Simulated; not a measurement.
# YNiO3: a trial structure relaxed, part 2 of 3

Where does YNiO3 go from the start given, tetragonal perovskite type (P4mm, No. 99)?

DFT PBE, scalar-relativistic, plane waves, PAW. The steps go on from the part before.

### Step 3. Coarse relaxation

The input, input.yaml:

```yaml
crystal:
  lattice:
    - [3.6375258776, 0.0, 0.0]
    - [0.0, 3.6375258776, 0.0]
    - [0.0, 0.0, 3.6831089086]
  atoms:
    - { symbol: "Y", position: [0.0, 0.0, 0.0] }
    - { symbol: Ni, position: [0.5, 0.5, 0.515] }
    - { symbol: O, position: [0.5, 0.5, 0.975] }
    - { symbol: O, position: [0.0, 0.5, 0.485] }
    - { symbol: O, position: [0.5, 0.0, 0.485] }
basis:
  ecutwfc: 420
kpoints:
  mp_grid: { grid: [6, 6, 6] }
hamiltonian:
  xc: pbe
scf:
  occupations: { method: gaussian, width: 0.1 }
  lower_state_search: "off"
output:
  forces: true
  stress: true
  eigenvalues: true
relax:
  adjacent_minimum: "off"
  f_tol: 0.04
  max_steps: 70
  cell: { stress_tol: 0.4 }
```

Command:

```console
> dft run input.yaml --threads 1 --pin off --max-ram 2560MiB --backend cpu --events-out ev --progress --plain --runs-dir out
```

Log:

```text
Warning: RAYON_NUM_THREADS=1 ignored (pool sized by the plan → 1); use --threads N
Engine: dft, aarch64-unknown-linux-gnu
Pseudopotentials: kind: paw
Pseudopotential: Y, paw, valence charge 11, recommended cutoff 420 eV (normal), Y.paw
Pseudopotential: Ni, paw, valence charge 18, recommended cutoff 420 eV (normal), Ni.paw
Pseudopotential: O, paw, valence charge 6, recommended cutoff 420 eV (normal), O.paw
Functional definition: PBE
  parameter kappa = 0.804
  parameter beta = 0.06672455060314922
  exchange = pbe_x(kappa = kappa, mu = beta*pi^2/3)
  correlation = pbe_c(beta = beta)
Crystal: 5 atoms, lattice volume = 48.733 Å³
Basis set: ecut = 420 eV, 933 PW (Γ), exchange–correlation on 50×50×50 points (8 copies of the dense FFT grid, shifted against one another)
Bands: 29, of which v1, the nominal top of the filled ones, is band 24 counted from 1 (23 counted from 0)
Symmetry: 8 space group operations
Space group: P4mm (ITA 99), of the structure as read, at distance tolerance 3.7e-5 Å
k-points: 40 of 216 (time reversal used)
Non-local potential: Y, projectors of the file, l = 0: 3, l = 1: 2, l = 2: 2, l = 3: 1
Non-local potential: Ni, projectors of the file, l = 0: 3, l = 1: 2, l = 2: 3, l = 3: 1
Non-local potential: O, projectors of the file, l = 0: 2, l = 1: 2, l = 2: 1
PAW form: soft (Blöchl's): semilocal exchange-correlation on the pseudo side does not see the compensation charge
PAW one-centre angular grid: Y, 590 points (default); XC on 64 Gauss nodes
PAW one-centre angular grid: Ni, 590 points (default); XC on 64 Gauss nodes
PAW one-centre angular grid: O, 110 points (default); XC on 64 Gauss nodes
Initial density: superposition of atomic densities (neutral atoms: chi_scale 0, normalization atom), corrected by the library's trained network
Initial wavefunctions: pseudopotential atomic-orbital guess
Functional: x = pbe(κ = 0.804, μ = 0.2195149727645171), c = pbe(β = 0.06672455060314922)
SCF iter   1: F=—  HF=-11392.776672 eV  |F-HF|=—  |Δ(HF+E_count)|=         —  Δρ=1.15e-2  dr2=4.68e-2  ethr=1.77e-3  ⟨swp⟩=5.8  Hψ=4301  notcnv=0
preconditioner: auto → Resta (q_TF=auto, 2.712 Å⁻¹)  ε∞=7.0  [insulator: Δε(μ)=0.361 eV  Ē_g=13.158 eV  σ=0.100 eV  W_gap=0.50  n_scr=18 (ndim 8)  ℏωp=32.4 eV  f_vac=0.000  D(μ)=1.70/eV (n_scr^D=18)  ε∞_Penn≈7.0]
SCF iter   2: F=—  HF=-11392.773384 eV  |F-HF|=—  |Δ(HF+E_count)|=   3.29e-3  Δρ=5.05e-3  dr2=1.06e-2  ethr=9.95e-5  ⟨swp⟩=2.2  Hψ=1733  notcnv=0
preconditioner: auto → Kerker (q_TF=auto, 2.712 Å⁻¹)  [metal: Δε(μ)=0.026 eV  Ē_g=13.164 eV  σ=0.100 eV  W_gap=0.14  n_scr=18 (ndim 8)  ℏωp=32.4 eV  f_vac=0.000  D(μ)=1.68/eV (n_scr^D=18)]
SCF iter   3: F=—  HF=-11392.771630 eV  |F-HF|=—  |Δ(HF+E_count)|=   1.75e-3  Δρ=1.52e-3  dr2=1.50e-3  ethr=2.26e-5  ⟨swp⟩=1.0  Hψ=1128  notcnv=0  defer=3
SCF iter   4: F=—  HF=-11392.771320 eV  |F-HF|=—  |Δ(HF+E_count)|=   3.09e-4  Δρ=3.87e-4  dr2=1.00e-4  ethr=3.19e-6  ⟨swp⟩=2.0  Hψ=1274  notcnv=0  defer=3
SCF iter   5: F=—  HF=-11392.771305 eV  |F-HF|=—  |Δ(HF+E_count)|=   1.53e-5  Δρ=1.41e-4  dr2=1.32e-5  ethr=2.14e-7  ⟨swp⟩=2.0  Hψ=1667  notcnv=0  defer=3
SCF iter   6: F=—  HF=-11392.771735 eV  |F-HF|=—  |Δ(HF+E_count)|=   4.30e-4  Δρ=5.26e-5  dr2=1.52e-6  ethr=2.82e-8  ⟨swp⟩=2.0  Hψ=1782  notcnv=0  defer=3
SCF iter   7: F=—  HF=-11392.771735 eV  |F-HF|=—  |Δ(HF+E_count)|=   1.56e-7  Δρ=1.78e-5  dr2=1.53e-7  ethr=3.23e-9  ⟨swp⟩=2.6  Hψ=2170  notcnv=0  defer=3
SCF iter   8: F=-11392.771735 eV  HF=-11392.771735 eV  |F-HF|=5.38e-9  |Δ(HF+E_count)|=   1.89e-8  Δρ=6.05e-6  dr2=1.35e-8  ethr=2.13e-10  ⟨swp⟩=6.8  Hψ=4678  notcnv=0
SCF 1 converged in 8 iterations: F = -11392.771735 eV  dr2 = 1.35e-8
relax step   1: F+E_penalty+E_count = -11392.77173491 eV  Δ(F+E_penalty+E_count) = +0.000e0 eV  max|allowed force component| = 3.971e0 eV/Å  Δτ_max = 0.0000 Å  P = +20.023 GPa  Ω = 48.733 Å³  (8 SCF iters, dr2 threshold 1.00e-7 eV, accepted)
Crystal: 5 atoms, lattice volume = 51.125 Å³
Basis set: ecut = 420 eV, 1021 PW (Γ), exchange–correlation on 50×50×50 points (8 copies of the dense FFT grid, shifted against one another)
Initial density: handed on by an earlier stage of this run
Initial wavefunctions: those handed on with the density
iter 1 solved again at ethr=5.35e-5 eV; its pass at ethr=3.10e-3 eV (dr2=2.52e-2 eV) is discarded
SCF iter   1: F=—  HF=-11393.075622 eV  |F-HF|=—  |Δ(HF+E_count)|=         —  Δρ=1.04e-2  dr2=2.54e-2  ethr=5.35e-5  ⟨swp⟩=1.0  Hψ=5681  notcnv=0
preconditioner: auto → Resta (q_TF=auto, 2.690 Å⁻¹)  ε∞=7.1  [insulator: Δε(μ)=0.369 eV  Ē_g=12.834 eV  σ=0.100 eV  W_gap=0.57  n_scr=18 (ndim 8)  ℏωp=31.6 eV  f_vac=0.000  D(μ)=1.68/eV (n_scr^D=18)  ε∞_Penn≈7.1]
SCF iter   2: F=—  HF=-11393.072986 eV  |F-HF|=—  |Δ(HF+E_count)|=   2.64e-3  Δρ=4.85e-3  dr2=5.75e-3  ethr=5.35e-5  ⟨swp⟩=2.6  Hψ=1753  notcnv=0
SCF iter   3: F=—  HF=-11393.072861 eV  |F-HF|=—  |Δ(HF+E_count)|=   1.25e-4  Δρ=9.24e-4  dr2=3.39e-4  ethr=1.22e-5  ⟨swp⟩=2.1  Hψ=1642  notcnv=0
SCF iter   4: F=—  HF=-11393.073308 eV  |F-HF|=—  |Δ(HF+E_count)|=   4.46e-4  Δρ=2.68e-4  dr2=3.34e-5  ethr=7.21e-7  ⟨swp⟩=2.0  Hψ=1721  notcnv=0
SCF iter   5: F=—  HF=-11393.073309 eV  |F-HF|=—  |Δ(HF+E_count)|=   9.29e-7  Δρ=9.18e-5  dr2=2.64e-6  ethr=7.10e-8  ⟨swp⟩=2.0  Hψ=1887  notcnv=0
SCF iter   6: F=-11393.073310 eV  HF=-11393.073310 eV  |F-HF|=2.98e-8  |Δ(HF+E_count)|=   1.05e-6  Δρ=1.90e-5  dr2=7.80e-8  ethr=1.06e-9  ⟨swp⟩=6.0  Hψ=5133  notcnv=0
SCF 2 converged in 6 iterations: F = -11393.073310 eV  dr2 = 7.80e-8
relax step   2: F+E_penalty+E_count = -11393.07330987 eV  Δ(F+E_penalty+E_count) = -3.016e-1 eV  max|allowed force component| = 2.349e0 eV/Å  Δτ_max = 0.0289 Å  P = +6.515 GPa  Ω = 51.125 Å³  energy of the carried Pulay correction = -1.149e-2 eV  (6 SCF iters, dr2 threshold 5.00e-7 eV, accepted)
Crystal: 5 atoms, lattice volume = 52.425 Å³
iter 1 solved again at ethr=7.56e-5 eV; its pass at ethr=3.10e-3 eV (dr2=3.55e-2 eV) is discarded
SCF iter   1: F=—  HF=-11393.208497 eV  |F-HF|=—  |Δ(HF+E_count)|=         —  Δρ=1.31e-2  dr2=3.57e-2  ethr=7.56e-5  ⟨swp⟩=1.0  Hψ=6336  notcnv=0
preconditioner: auto → Resta (q_TF=auto, 2.679 Å⁻¹)  ε∞=7.0  [insulator: Δε(μ)=0.376 eV  Ē_g=12.688 eV  σ=0.100 eV  W_gap=0.58  n_scr=18 (ndim 8)  ℏωp=31.2 eV  f_vac=0.000  D(μ)=1.69/eV (n_scr^D=18)  ε∞_Penn≈7.0]
SCF iter   2: F=—  HF=-11393.207166 eV  |F-HF|=—  |Δ(HF+E_count)|=   1.33e-3  Δρ=6.70e-3  dr2=1.13e-2  ethr=7.56e-5  ⟨swp⟩=1.0  Hψ=1160  notcnv=0
SCF iter   3: F=—  HF=-11393.206316 eV  |F-HF|=—  |Δ(HF+E_count)|=   8.49e-4  Δρ=9.30e-4  dr2=3.47e-4  ethr=2.41e-5  ⟨swp⟩=2.0  Hψ=1756  notcnv=0
SCF iter   4: F=—  HF=-11393.206736 eV  |F-HF|=—  |Δ(HF+E_count)|=   4.19e-4  Δρ=3.36e-4  dr2=4.90e-5  ethr=7.39e-7  ⟨swp⟩=2.0  Hψ=2105  notcnv=0
SCF iter   5: F=—  HF=-11393.206733 eV  |F-HF|=—  |Δ(HF+E_count)|=   2.46e-6  Δρ=9.74e-5  dr2=4.17e-6  ethr=1.04e-7  ⟨swp⟩=2.3  Hψ=1793  notcnv=0
SCF iter   6: F=-11393.206734 eV  HF=-11393.206734 eV  |F-HF|=2.31e-8  |Δ(HF+E_count)|=   7.81e-7  Δρ=3.54e-5  dr2=2.40e-7  ethr=1.06e-9  ⟨swp⟩=6.9  Hψ=5532  notcnv=0
SCF 3 converged in 6 iterations: F = -11393.206734 eV  dr2 = 2.40e-7
relax step   3: F+E_penalty+E_count = -11393.20673406 eV  Δ(F+E_penalty+E_count) = -1.334e-1 eV  max|allowed force component| = 7.670e-1 eV/Å  Δτ_max = 0.0570 Å  P = +0.452 GPa  Ω = 52.425 Å³  energy of the carried Pulay correction = -1.751e-2 eV  (6 SCF iters, dr2 threshold 5.00e-7 eV, accepted)
[... from here on, the SCF cycles and remarks between the steps are left out ...]
relax step   4: F+E_penalty+E_count = -11393.25151700 eV  Δ(F+E_penalty+E_count) = -4.478e-2 eV  max|allowed force component| = 2.688e-1 eV/Å  Δτ_max = 0.1049 Å  P = +0.713 GPa  Ω = 52.865 Å³  energy of the carried Pulay correction = -1.951e-2 eV  (7 SCF iters, dr2 threshold 5.00e-7 eV, accepted)
relax step   5: F+E_penalty+E_count = -11393.27586377 eV  Δ(F+E_penalty+E_count) = -2.435e-2 eV  max|allowed force component| = 2.900e-2 eV/Å  Δτ_max = 0.0510 Å  P = +0.258 GPa  Ω = 53.507 Å³  energy of the carried Pulay correction = -2.240e-2 eV  (6 SCF iters, dr2 threshold 5.00e-7 eV, accepted)
relax step   6: F+E_penalty+E_count = -11393.27883364 eV  Δ(F+E_penalty+E_count) = -2.970e-3 eV  max|allowed force component| = 6.728e-2 eV/Å  Δτ_max = 0.0149 Å  P = -0.295 GPa  Ω = 53.823 Å³  energy of the carried Pulay correction = -2.381e-2 eV  (7 SCF iters, dr2 threshold 5.00e-7 eV, accepted)
relax step   7: F+E_penalty+E_count = -11393.27872818 eV  Δ(F+E_penalty+E_count) = +1.055e-4 eV  max|allowed force component| = 7.745e-2 eV/Å  Δτ_max = 0.0203 Å  P = +0.370 GPa  Ω = 53.912 Å³  energy of the carried Pulay correction = -2.421e-2 eV  (6 SCF iters, dr2 threshold 2.83e-7 eV, accepted)
relax step   8: F+E_penalty+E_count = -11393.27956026 eV  Δ(F+E_penalty+E_count) = -8.321e-4 eV  max|allowed force component| = 1.423e-2 eV/Å  Δτ_max = 0.0119 Å  P = +0.005 GPa  Ω = 53.876 Å³  energy of the carried Pulay correction = -2.405e-2 eV  (6 SCF iters, dr2 threshold 5.00e-7 eV, accepted)
relax step   9: F+E_penalty+E_count = -11393.32269787 eV  Δ(F+E_penalty+E_count) = -4.314e-2 eV  max|allowed force component| = 1.727e-2 eV/Å  Δτ_max = 0.0000 Å  P = +1.235 GPa  Ω = 53.876 Å³  stress off target by 1.61e0 GPa  SCF on the basis re-selected at this cell (its energy is not comparable with the rows above)  (7 SCF iters)
relax step  10: F+E_penalty+E_count = -11393.32244448 eV  Δ(F+E_penalty+E_count) = +2.534e-4 eV  max|allowed force component| = 3.447e-2 eV/Å  Δτ_max = 0.0191 Å  P = -0.271 GPa  Ω = 54.552 Å³  energy of the carried Pulay correction = -3.099e-3 eV  (6 SCF iters, dr2 threshold 5.00e-7 eV, accepted)
relax step  11: F+E_penalty+E_count = -11393.32242712 eV  Δ(F+E_penalty+E_count) = +1.736e-5 eV  max|allowed force component| = 8.890e-2 eV/Å  Δτ_max = 0.0057 Å  P = -0.161 GPa  Ω = 54.542 Å³  energy of the carried Pulay correction = -3.047e-3 eV  (6 SCF iters, dr2 threshold 4.24e-7 eV, rejected (line search))
relax step  12: F+E_penalty+E_count = -11393.32289741 eV  Δ(F+E_penalty+E_count) = -4.529e-4 eV  max|allowed force component| = 4.465e-3 eV/Å  Δτ_max = 0.0012 Å  P = -0.002 GPa  Ω = 54.498 Å³  energy of the carried Pulay correction = -2.836e-3 eV  (6 SCF iters, accepted)
iter 1 solved again at ethr=1.44e-7 eV; its pass at ethr=3.10e-3 eV (dr2=6.76e-5 eV) is discarded
SCF iter   1: F=—  HF=-11393.325192 eV  |F-HF|=—  |Δ(HF+E_count)|=         —  Δρ=3.25e-4  dr2=2.15e-6  ethr=1.44e-7  ⟨swp⟩=3.0  Hψ=7379  notcnv=0
preconditioner: auto → Kerker (q_TF=auto, 2.662 Å⁻¹)  [metal: Δε(μ)=0.059 eV  Ē_g=12.665 eV  σ=0.100 eV  W_gap=0.31  n_scr=18 (ndim 8)  ℏωp=30.6 eV  f_vac=0.001  D(μ)=1.47/eV (n_scr^D=6)]
SCF iter   2: F=—  HF=-11393.325737 eV  |F-HF|=—  |Δ(HF+E_count)|=   5.45e-4  Δρ=1.65e-4  dr2=5.11e-7  ethr=4.58e-9  ⟨swp⟩=2.0  Hψ=2114  notcnv=0
SCF iter   3: F=—  HF=-11393.325827 eV  |F-HF|=—  |Δ(HF+E_count)|=   9.01e-5  Δρ=1.63e-5  dr2=3.38e-8  ethr=1.09e-9  ⟨swp⟩=2.0  Hψ=1815  notcnv=0
iter 4 did not close the SCF: its close was put off for the readings that it lacked (scf_convergence_deferred on its scf_iter line)
SCF iter   4: F=-11393.325828 eV  HF=-11393.325828 eV  |F-HF|=2.09e-8  |Δ(HF+E_count)|=   5.42e-7  Δρ=3.67e-6  dr2=2.29e-9  ethr=7.19e-11  ⟨swp⟩=2.8  Hψ=1957  notcnv=0
iter 5 did not close the SCF: its close was put off for the readings that it lacked (scf_convergence_deferred on its scf_iter line)
SCF iter   5: F=-11393.325828 eV  HF=-11393.325828 eV  |F-HF|=1.49e-10  |Δ(HF+E_count)|=   2.13e-8  Δρ=8.05e-7  dr2=3.17e-10  ethr=4.87e-12  ⟨swp⟩=2.0  Hψ=1657  notcnv=0
SCF iter   6: F=-11393.325828 eV  HF=-11393.325828 eV  |F-HF|=5.09e-11  |Δ(HF+E_count)|=  2.69e-10  Δρ=3.77e-7  dr2=1.18e-10  ethr=1.00e-12  ⟨swp⟩=1.9  Hψ=3457  notcnv=0
SCF 13 converged in 6 iterations: F = -11393.325828 eV  dr2 = 1.18e-10
relax step  13: F+E_penalty+E_count = -11393.32582755 eV  Δ(F+E_penalty+E_count) = -2.930e-3 eV  max|allowed force component| = 4.335e-3 eV/Å  Δτ_max = 0.0000 Å  P = +0.021 GPa  Ω = 54.498 Å³  stress off target by 1.44e-1 GPa  SCF on the basis re-selected at this cell (its energy is not comparable with the rows above)  (6 SCF iters)
basis re-selected at this cell: Δ(F+E_penalty+E_count) = -2.930e-3 eV, ΔP = +0.023 GPa vs the last step (what re-selecting the basis moved, of the pressure what is left beyond the Pulay correction that the steps carried, after the strain that the cell walked since its last selection, with what the two solves' SCF thresholds leave and, on support functions, any second-order correction that the steps lacked; it is no measure of the basis error at this ecutwfc). This SCF's stress stands 1.44e-1 GPa from its target on what of the cell is left free (relax.cell.stress_tol is 4.00e-1 GPa) and its largest allowed force component is 4.33e-3 eV/Å (relax.f_tol is 4.00e-2 eV/Å): within both
SCF converged after 6 iterations
Free energy (F): -11393.325828 eV
Harris-Foulkes:  -11393.325828 eV  (|F-HF|=5.09e-11)
Internal energy: -11393.318484 eV  (E = F + TS)
E sigma→0 (E₀):  -11393.322156 eV
Entropy (-TS):   -0.007343 eV (-1.469 meV/atom)
Fermi energy:    12.534435 eV
--- Per-component energies (eV) ---
  E_band       = -422.862384
  E_kinetic    = 1108.215518
  E_local      = -6077.046220  (includes V_loc(G=0)·N_el)
  E_nonlocal   = 827.691165
  E_hartree    = 2493.461517
  E_xc         = -480.595512
  E_vxc        = -592.490413  (∫ρ·V_xc dr)
  E_paw        = -4924.313628  (= ΣΔE_a)
  E_vpaw       = -676.163632  (= ΣTr[D̂ρ^β])
  E_aug_tail   = 0.007609  (compensation charges beyond the density's cutoff)
  E_ewald      = -4340.738934
  E_smearing   = -0.007343  (= −TS)
  E_closure    = 0.000000  (closes the sum)
  Σ components = -11393.325828   (vs F -11393.325828, Δ=0.00e0)
--- Forces (eV/Å), atoms counted from 1 ---
  atom   1  Y     -0.00000000     0.00000000    -0.00212563
  atom   2  Ni     0.00000000     0.00000000     0.00433583
  atom   3  O      0.00000000     0.00000000     0.00373564
  atom   4  O     -0.00000000     0.00000000    -0.00297022
  atom   5  O      0.00000000    -0.00000000    -0.00297022
  max |Σ_I F_I| component: 5.39e-6 eV/Å
--- Stress (GPa, compression-positive) ---
       -0.040672      -0.000000      -0.000000
       -0.000000      -0.040672       0.000000
       -0.000000       0.000000       0.144468
  P = ⅓ Tr σ = 0.0210 GPa (0.210 kbar)
--- Band table (eV; the first three rows and the last of 40) ---
  k-point 0: bands = ["-91.5289", "-51.9475", "-51.9475", "-51.8679", "-29.9137", "-10.0902", "-9.7784", "-9.7784", "-6.9602", "-5.4329", "-4.9735", "6.8075", "6.8374", "6.8374", "9.1486", "9.5647", "9.5647", "9.9684", "9.9684", "10.0589", "10.2962", "11.1071", "11.1071", "11.4735", "11.5457", "15.3442", "15.5081", "16.4849", "16.8620"]
  k-point 1: bands = ["-91.5289", "-51.9475", "-51.9475", "-51.8680", "-29.9116", "-10.1758", "-9.7738", "-9.7738", "-6.7960", "-5.4229", "-5.0163", "6.6734", "6.8301", "6.8301", "8.9523", "9.1428", "9.1428", "9.5086", "10.0695", "10.1516", "10.1516", "11.2756", "11.2756", "11.5130", "12.1610", "15.5859", "15.9436", "16.8622", "17.1139"]
  k-point 2: bands = ["-91.5289", "-51.9475", "-51.9475", "-51.8681", "-29.9074", "-10.3329", "-9.7646", "-9.7646", "-6.4279", "-5.4029", "-5.1582", "6.4710", "6.8163", "6.8163", "8.5420", "8.5985", "8.6666", "8.6666", "10.0908", "10.1850", "10.1850", "11.4709", "11.5890", "11.5890", "12.8933", "16.3472", "16.7925", "16.8626", "18.4221"]
  k-point 39: bands = ["-91.5290", "-51.9482", "-51.9482", "-51.8681", "-29.8736", "-10.1203", "-10.1203", "-10.0030", "-5.5383", "-5.5383", "-5.3059", "4.5052", "6.4516", "6.5631", "6.9049", "6.9421", "6.9421", "10.7714", "10.9972", "10.9972", "11.7258", "11.7258", "11.8488", "14.7589", "15.2546", "16.5750", "16.5750", "16.6908", "17.7361"]
--- Relaxed structure (11 steps of the walk, 10 accepted, 2 SCFs on fresh bases) ---
  F+E_penalty+E_count = -11393.32582755 eV   max|allowed force component| = 4.335e-3 eV/Å   (the final SCF, on the basis selected at the relaxed cell)
  cell:  # Å, volume = 54.4977 Å³
    - [3.730372569257574, 5.753855052445244e-34, -1.841233616782478e-32]
    - [9.589758420742074e-34, 3.730372569257574, 0.0]
    - [-1.8643067197255735e-32, 0.0, 3.9162789202813353]
  atoms:
    - { symbol: Y, position: [-1.6929531787252256e-33, 4.941655285889308e-83, 0.07740735518776554] }
    - { symbol: Ni, position: [0.49999999999999994, 0.49999999999999994, 0.4994671699216093] }
    - { symbol: O, position: [0.49999999999999994, 0.49999999999999994, 0.9858187435341494] }
    - { symbol: O, position: [2.3958133334579073e-34, 0.49999999999999994, 0.4486533656782376] }
    - { symbol: O, position: [0.49999999999999994, -1.0691058840368783e-50, 0.4486533656782376] }
```

Run time: 93 s. Hardware: 1 thread of Arm Neoverse V2, shared host; peak memory 0.38 GiB.

Step by step:

| step | energy from step 1 (eV/cell) | largest force component (eV/Å) | pressure (GPa) | volume (Å³) |
| --- | --- | --- | --- | --- |
| 1 | 0.0000 | 3.9705 | 20.02 | 48.73 |
| 2 | -0.3016 | 2.3493 | 6.51 | 51.12 |
| 3 | -0.4350 | 0.7670 | 0.45 | 52.42 |
| 4 | -0.4798 | 0.2688 | 0.71 | 52.87 |
| 5 | -0.5041 | 0.0290 | 0.26 | 53.51 |
| 6 | -0.5071 | 0.0673 | -0.29 | 53.82 |
| 7 | -0.5070 | 0.0774 | 0.37 | 53.91 |
| 8 | -0.5078 | 0.0142 | 0.01 | 53.88 |
| 9 | -0.5510 | 0.0173 | 1.24 | 53.88 |
| 10 | -0.5507 | 0.0345 | -0.27 | 54.55 |
| 11 | -0.5507 | 0.0889 | -0.16 | 54.54 |
| 12 | -0.5512 | 0.0045 | 0.00 | 54.50 |
| 13 | -0.5541 | 0.0043 | 0.02 | 54.50 |

Step 1 is the start. Steps 9, 13 each repeat the geometry before them on a plane-wave basis chosen anew, so the energy can jump there without any move. Step 11 was tried and not accepted.

|  | before | after | change |
| --- | --- | --- | --- |
| a (Å) | 3.638 | 3.730 | +2.6 % |
| b (Å) | 3.638 | 3.730 | +2.6 % |
| c (Å) | 3.683 | 3.916 | +6.3 % |
| volume (Å³/atom) | 9.75 | 10.90 | +11.8 % |
| shortest distance (Å) | 1.694 | 1.876 | +10.7 % |
| space group (0.01 Å) | P4mm | P4mm | same |

Forces and stress were held to the start's 8 operations: a distortion of lower symmetry was not tested.

[end of part 2 of 3]
